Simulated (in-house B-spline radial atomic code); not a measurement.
# Ra⁵⁺: excited configurations, part 2 of 2

Aim: the energies of several excited configurations of Ra⁵⁺ above a reference configuration, each from its own self-consistent run.

Calculated with an in-house B-spline radial atomic code; non-relativistic SCAN, spin-polarised. Aim: the energies of several excited configurations of Ra⁵⁺ above a reference configuration, each from its own self-consistent run. The steps go on from the part before.

### 5 [Xe] 4f13 5d10 6s2 6p3 7p1

Input settings:

```ini
Z = 88
electrons = 83.0
configuration = [Xe] 4f13 5d10 6s2 6p3 7p1
hamiltonian = nr
method = scan,scan
spin_polarised = True
```

Result record:

```text
{
  "status": "converged",
  "scf [iteration, energy, orbital gradient]": [
    [1, -23081.9186679, 0.476],
    [2, -23081.9442662, 0.00472],
    [3, -23081.9443153, 0.00208],
    [4, -23081.944322, 0.000994],
    [5, -23081.9443247, 0.000113],
    [6, -23081.9443248, 2.06e-05],
    [7, -23081.9443248, 8.12e-06],
    [8, -23081.9443248, 3.8e-06],
    [9, -23081.9443248, 1.21e-06],
    [10, -23081.9443248, 2.12e-07]
  ],
  "energy [hartree]": {"total": -23081.9443248, "kinetic": 23077.2417575, "nuclear": -54560.2783607, "coulomb": 8804.39379466, "xc": -403.301516254},
  "orbitals [hartree, bohr; first row names the columns]": [
    ["name", "occ", "eps", "<r>"],
    ["1s up", 1.0, -3371.3931, 0.01719],
    ["1s down", 1.0, -3371.3879, 0.01719],
    ["2s up", 1.0, -582.04118, 0.072044],
    ["2s down", 1.0, -582.03318, 0.072043],
    ["2p up", 3.0, -562.05933, 0.060809],
    ["2p down", 3.0, -562.05171, 0.060808],
    ["3s up", 1.0, -146.82809, 0.17997],
    ["3s down", 1.0, -146.77978, 0.17994],
    ["3p up", 3.0, -137.09371, 0.17102],
    ["3p down", 3.0, -137.04612, 0.17099],
    ["3d up", 5.0, -118.95743, 0.14867],
    ["3d down", 5.0, -118.91639, 0.14864],
    ["4s up", 1.0, -38.074166, 0.38574],
    ["4s down", 1.0, -37.999431, 0.38585],
    ["4p up", 3.0, -33.638182, 0.38636],
    ["4p down", 3.0, -33.561739, 0.38649],
    ["4d up", 5.0, -25.449736, 0.38493],
    ["4d down", 5.0, -25.370473, 0.3851],
    ["5s up", 1.0, -9.7473561, 0.8079],
    ["5s down", 1.0, -9.7247301, 0.80921],
    ["5p up", 3.0, -8.0753319, 0.84644],
    ["5p down", 3.0, -8.0529289, 0.84685],
    ["4f up", 7.0, -14.307943, 0.37578],
    ["4f down", 6.0, -14.222652, 0.3761],
    ["5d up", 5.0, -5.1981974, 0.95324],
    ["5d down", 5.0, -5.1667707, 0.94906],
    ["6s up", 1.0, -3.028726, 1.7103],
    ["6s down", 1.0, -2.870895, 1.7067],
    ["6p up", 3.0, -2.5083278, 1.8542],
    ["7p up", 1.0, -1.1571579, 3.6226]
  ],
  "sum_r [bohr^k]": {"-1": 620.0032, "1": 44.05382, "2": 54.6376},
  "energy_minus_base [hartree]": 12.5629421
}
```

It took 0.29 s on 1 thread, shared host.

### 6 Run with [Xe] 4f13 5d10 6s2 6p3 6d1

Input settings:

```ini
Z = 88
electrons = 83.0
configuration = [Xe] 4f13 5d10 6s2 6p3 6d1
hamiltonian = nr
method = scan,scan
spin_polarised = True
```

Result record:

```text
{
  "status": "converged",
  "scf [iteration, energy, orbital gradient]": [
    [1, -23082.4542934, 0.475],
    [2, -23082.4789248, 0.00471],
    [3, -23082.4789598, 0.00209],
    [4, -23082.4789631, 0.000998],
    [5, -23082.4789643, 6.26e-05],
    [6, -23082.4789643, 1.61e-05],
    [7, -23082.4789643, 6.63e-06],
    [8, -23082.4789643, 2.97e-06],
    [9, -23082.4789643, 1.65e-06],
    [10, -23082.4789643, 1.56e-07]
  ],
  "energy [hartree]": {"total": -23082.4789643, "kinetic": 23077.7734681, "nuclear": -54572.628312, "coulomb": 8815.90882059, "xc": -403.532941064},
  "orbitals [hartree, bohr; first row names the columns]": [
    ["name", "occ", "eps", "<r>"],
    ["1s up", 1.0, -3371.2508, 0.01719],
    ["1s down", 1.0, -3371.2462, 0.01719],
    ["2s up", 1.0, -581.89536, 0.072044],
    ["2s down", 1.0, -581.88724, 0.072043],
    ["2p up", 3.0, -561.91388, 0.060809],
    ["2p down", 3.0, -561.90611, 0.060808],
    ["3s up", 1.0, -146.68436, 0.17997],
    ["3s down", 1.0, -146.63621, 0.17994],
    ["3p up", 3.0, -136.94968, 0.17102],
    ["3p down", 3.0, -136.90249, 0.17099],
    ["3d up", 5.0, -118.81284, 0.14867],
    ["3d down", 5.0, -118.77198, 0.14864],
    ["4s up", 1.0, -37.932895, 0.38574],
    ["4s down", 1.0, -37.857948, 0.38586],
    ["4p up", 3.0, -33.496883, 0.38637],
    ["4p down", 3.0, -33.42023, 0.3865],
    ["4d up", 5.0, -25.308455, 0.38494],
    ["4d down", 5.0, -25.22878, 0.38511],
    ["5s up", 1.0, -9.6143131, 0.80801],
    ["5s down", 1.0, -9.587586, 0.80944],
    ["5p up", 3.0, -7.942252, 0.84652],
    ["5p down", 3.0, -7.9164389, 0.84716],
    ["4f up", 7.0, -14.166753, 0.37581],
    ["4f down", 6.0, -14.08093, 0.37613],
    ["5d up", 5.0, -5.0649891, 0.95373],
    ["5d down", 5.0, -5.0320579, 0.94984],
    ["6s up", 1.0, -2.9258272, 1.7335],
    ["6s down", 1.0, -2.752998, 1.7157],
    ["6p up", 3.0, -2.4181448, 1.8815],
    ["6d up", 1.0, -1.6082306, 2.2772]
  ],
  "sum_r [bohr^k]": {"-1": 620.1435, "1": 42.83084, "2": 46.47039},
  "energy_minus_base [hartree]": 12.0283026
}
```

Run time: 0.26 s. Hardware: 1 thread, shared host.

### 7 Run with [Xe] 4f14 5d10 6s1 6p3 7f1

Input settings:

```ini
Z = 88
electrons = 83.0
configuration = [Xe] 4f14 5d10 6s1 6p3 7f1
hamiltonian = nr
method = scan,scan
spin_polarised = True
```

Result record:

```text
{
  "status": "converged",
  "scf [iteration, energy, orbital gradient]": [
    [1, -23092.3345375, 0.475],
    [2, -23092.36005, 0.00454],
    [3, -23092.3600514, 0.00215],
    [4, -23092.3600511, 0.00102],
    [5, -23092.3600512, 0.000103],
    [6, -23092.3600513, 2.09e-05],
    [7, -23092.3600513, 3.31e-06],
    [8, -23092.3600513, 4.28e-07]
  ],
  "energy [hartree]": {"total": -23092.3600513, "kinetic": 23087.6798407, "nuclear": -54639.8525802, "coulomb": 8864.88980698, "xc": -405.077118753},
  "orbitals [hartree, bohr; first row names the columns]": [
    ["name", "occ", "eps", "<r>"],
    ["1s up", 1.0, -3370.4636, 0.01719],
    ["1s down", 1.0, -3370.4566, 0.01719],
    ["2s up", 1.0, -581.02629, 0.072039],
    ["2s down", 1.0, -581.02093, 0.072039],
    ["2p up", 3.0, -561.06152, 0.060804],
    ["2p down", 3.0, -561.05521, 0.060804],
    ["3s up", 1.0, -145.72308, 0.17998],
    ["3s down", 1.0, -145.71774, 0.17998],
    ["3p up", 3.0, -135.98994, 0.17103],
    ["3p down", 3.0, -135.98262, 0.17103],
    ["3d up", 5.0, -117.85964, 0.14866],
    ["3d down", 5.0, -117.8518, 0.14866],
    ["4s up", 1.0, -37.227708, 0.38718],
    ["4s down", 1.0, -37.222086, 0.38715],
    ["4p up", 3.0, -32.793491, 0.38805],
    ["4p down", 3.0, -32.786068, 0.38801],
    ["4d up", 5.0, -24.602218, 0.38732],
    ["4d down", 5.0, -24.592789, 0.38724],
    ["5s up", 1.0, -9.4354552, 0.81911],
    ["5s down", 1.0, -9.4206143, 0.81989],
    ["5p up", 3.0, -7.7915741, 0.86065],
    ["5p down", 3.0, -7.7755056, 0.85973],
    ["4f up", 7.0, -13.427688, 0.38052],
    ["4f down", 7.0, -13.416642, 0.38036],
    ["5d up", 5.0, -4.9797024, 0.97876],
    ["5d down", 5.0, -4.9452223, 0.9685],
    ["6s up", 1.0, -3.0368957, 1.7473],
    ["6p up", 3.0, -2.5319118, 1.8912],
    ["7f up", 1.0, -0.59035169, 6.071]
  ],
  "sum_r [bohr^k]": {"-1": 620.9074, "1": 45.74604, "2": 80.13579},
  "energy_minus_base [hartree]": 2.14721563
}
```

Run time: 0.27 s. Hardware: 1 thread, shared host.

### 8 Configuration [Xe] 4f14 5d9 6s2 6p3 7p1

Input settings:

```ini
Z = 88
electrons = 83.0
configuration = [Xe] 4f14 5d9 6s2 6p3 7p1
hamiltonian = nr
method = scan,scan
spin_polarised = True
```

Result record:

```text
{
  "status": "converged",
  "scf [iteration, energy, orbital gradient]": [
    [1, -23090.7347945, 0.476],
    [2, -23090.7604645, 0.00461],
    [3, -23090.7604987, 0.0021],
    [4, -23090.7605053, 0.00101],
    [5, -23090.7605078, 0.000107],
    [6, -23090.7605079, 2.02e-05],
    [7, -23090.7605079, 8.43e-06],
    [8, -23090.7605079, 3.24e-06],
    [9, -23090.7605079, 1.43e-06],
    [10, -23090.7605079, 2.84e-07]
  ],
  "energy [hartree]": {"total": -23090.7605079, "kinetic": 23086.0539272, "nuclear": -54622.963279, "coulomb": 8850.66461012, "xc": -404.515766187},
  "orbitals [hartree, bohr; first row names the columns]": [
    ["name", "occ", "eps", "<r>"],
    ["1s up", 1.0, -3370.6698, 0.01719],
    ["1s down", 1.0, -3370.664, 0.01719],
    ["2s up", 1.0, -581.24831, 0.072039],
    ["2s down", 1.0, -581.2431, 0.072039],
    ["2p up", 3.0, -561.28331, 0.060804],
    ["2p down", 3.0, -561.27511, 0.060805],
    ["3s up", 1.0, -145.93202, 0.17998],
    ["3s down", 1.0, -145.92623, 0.17997],
    ["3p up", 3.0, -136.19976, 0.17103],
    ["3p down", 3.0, -136.19222, 0.17102],
    ["3d up", 5.0, -118.07353, 0.14866],
    ["3d down", 5.0, -118.06432, 0.14866],
    ["4s up", 1.0, -37.423591, 0.38713],
    ["4s down", 1.0, -37.414124, 0.38711],
    ["4p up", 3.0, -32.989809, 0.38799],
    ["4p down", 3.0, -32.977967, 0.38796],
    ["4d up", 5.0, -24.79969, 0.38722],
    ["4d down", 5.0, -24.784338, 0.38714],
    ["5s up", 1.0, -9.590713, 0.81569],
    ["5s down", 1.0, -9.5309938, 0.81598],
    ["5p up", 3.0, -7.9373533, 0.85569],
    ["5p down", 3.0, -7.8768598, 0.85521],
    ["4f up", 7.0, -13.625366, 0.38031],
    ["4f down", 7.0, -13.607313, 0.38006],
    ["5d up", 5.0, -5.0985321, 0.96705],
    ["5d down", 4.0, -5.029549, 0.96274],
    ["6s up", 1.0, -3.0074285, 1.7211],
    ["6s down", 1.0, -2.844822, 1.7204],
    ["6p up", 3.0, -2.4904371, 1.8668],
    ["7p up", 1.0, -1.1521132, 3.6387]
  ],
  "sum_r [bohr^k]": {"-1": 620.7155, "1": 43.84347, "2": 54.64983},
  "energy_minus_base [hartree]": 3.74675903
}
```

Run time: 0.32 s. Hardware: 1 thread, shared host.

### 9 The excitation energies

This closing draws on all 2 parts.

| net move | configuration | 2|M_S|+1 | energy above the reference (eV) | largest <r> (bohr) |
| --- | --- | --- | --- | --- |
| 6s → 7f | [Xe] 4f14 5d10 6s1 6p3 7f1 | 6 | 58.429 | 6.07 |
| 5d → 7s | [Xe] 4f14 5d9 6s2 6p3 7s1 | 6 | 97.117 | 3.29 |
| 5d → 7p | [Xe] 4f14 5d9 6s2 6p3 7p1 | 6 | 101.95 | 3.64 |
| 4f → 6d | [Xe] 4f13 5d10 6s2 6p3 6d1 | 6 | 327.31 | 2.28 |
| 4f → 7p | [Xe] 4f13 5d10 6s2 6p3 7p1 | 6 | 341.86 | 3.62 |
| 4f → 6f | [Xe] 4f13 5d10 6s2 6p3 6f1 | 6 | 348.22 | 3.52 |

**Reading.** At the bottom stands 6s → 7f (58.429 eV), at the top 4f → 6f (348.22 eV). 4 of them lie more than 60 % above minus the reference's highest level (61.741 eV), in the range where a state can decay by emitting an electron. The reference has 2|M_S|+1 = 4; 6 of the configurations differ from it in spin. These are spherical averages at the typed spins, not spectroscopic levels.
